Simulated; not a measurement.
Task: a rigid torsion scan of B2ClH3OS, SMILES BSB(O)Cl, with the Python package of the program (0.2.0). Give the script and its output.

```yaml
atoms:
  - { symbol: B, position_ang: [-0.6687, -0.0274, 1.4384] }
  - { symbol: S, position_ang: [-0.2800, 1.4914, 0.3452] }
  - { symbol: B, position_ang: [0.6113, 0.4160, -0.9055] }
  - { symbol: O, position_ang: [0.0095, -0.1414, -2.0392] }
  - { symbol: Cl, position_ang: [2.4513, 0.0979, -0.6988] }
  - { symbol: H, position_ang: [0.0116, -0.3027, 2.2918] }
  - { symbol: H, position_ang: [-1.6914, -0.5763, 1.2362] }
  - { symbol: H, position_ang: [-0.3515, -1.0146, -1.7239] }
```

`torsion_b2clh3os.py`
```python
'''Rigid torsion scan of B2ClH3OS.'''

import logging
import sys

import dft
from ase import Atoms

logging.basicConfig(stream=sys.stdout, format='[%(levelname)s] %(message)s')
logger = logging.getLogger('run')
logger.setLevel(logging.INFO)

atoms = Atoms(['B', 'S', 'B', 'O', 'Cl', 'H', 'H', 'H'], positions=[
    (-0.6687, -0.0274, 1.4384),
    (-0.28, 1.4914, 0.3452),
    (0.6113, 0.416, -0.9055),
    (0.0095, -0.1414, -2.0392),
    (2.4513, 0.0979, -0.6988),
    (0.0116, -0.3027, 2.2918),
    (-1.6914, -0.5763, 1.2362),
    (-0.3515, -1.0146, -1.7239),
])

# relax first, so that the scan starts from a minimum
first = (
    dft.Crystal.molecule_from_ase(atoms).calculation()
    .basis(gaussian='cc-pVDZ')
    .functional('pbe0')
    .relax(force_tolerance=0.02, max_steps=80)
)
atoms.positions = first.run(threads=1, pin='off').report['positions_ang']

start = atoms.get_dihedral(0, 1, 2, 3)
energies = {}
for turn in range(0, 360, 40):
    turned = atoms.copy()
    turned.set_dihedral(0, 1, 2, 3, start + turn, indices=[2, 3, 4, 7])
    model = dft.Crystal.molecule_from_ase(turned).calculation()
    model = model.basis(gaussian='cc-pVDZ')
    model = model.correlation('mp2')
    energies[round((start + turn) % 360)] = model.run(threads=1, pin='off').report['free_energy_ev']
floor = min(energies.values())
logger.info('dihedral B0-S1-B2-O3 (deg)   E - E(min) (kcal/mol)')
for angle, e in sorted(energies.items()):
    logger.info(f'{angle:8d} {23.060548 * (e - floor):14.3f}  ' + '#' * int(30 * (e - floor) / max(max(energies.values()) - floor, 1e-9)))
```

```console
$ python torsion_b2clh3os.py
[INFO] dihedral B0-S1-B2-O3 (deg)   E - E(min) (kcal/mol)
[INFO]       19          1.205  #########
[INFO]       59          3.299  ###########################
[INFO]       99          3.643  ##############################
[INFO]      139          1.144  #########
[INFO]      179          0.000
[INFO]      219          1.052  ########
[INFO]      259          3.593  #############################
[INFO]      299          3.415  ############################
[INFO]      339          1.298  ##########
```

Notes:
- The scan is rigid and the energies are electronic, in a modest basis. With rigid groups the curve can differ much from the relaxed path, the start wasn't checked as a minimum of this torsion, and equivalent turns needn't return to the same energy.
- The start is relaxed with a density functional and scanned with the wavefunction method, so it isn't exactly that method's minimum.
- It ran for 2.1 min on 1 thread of Arm Neoverse V2, with other jobs on the host, peak memory 0.27 GiB.
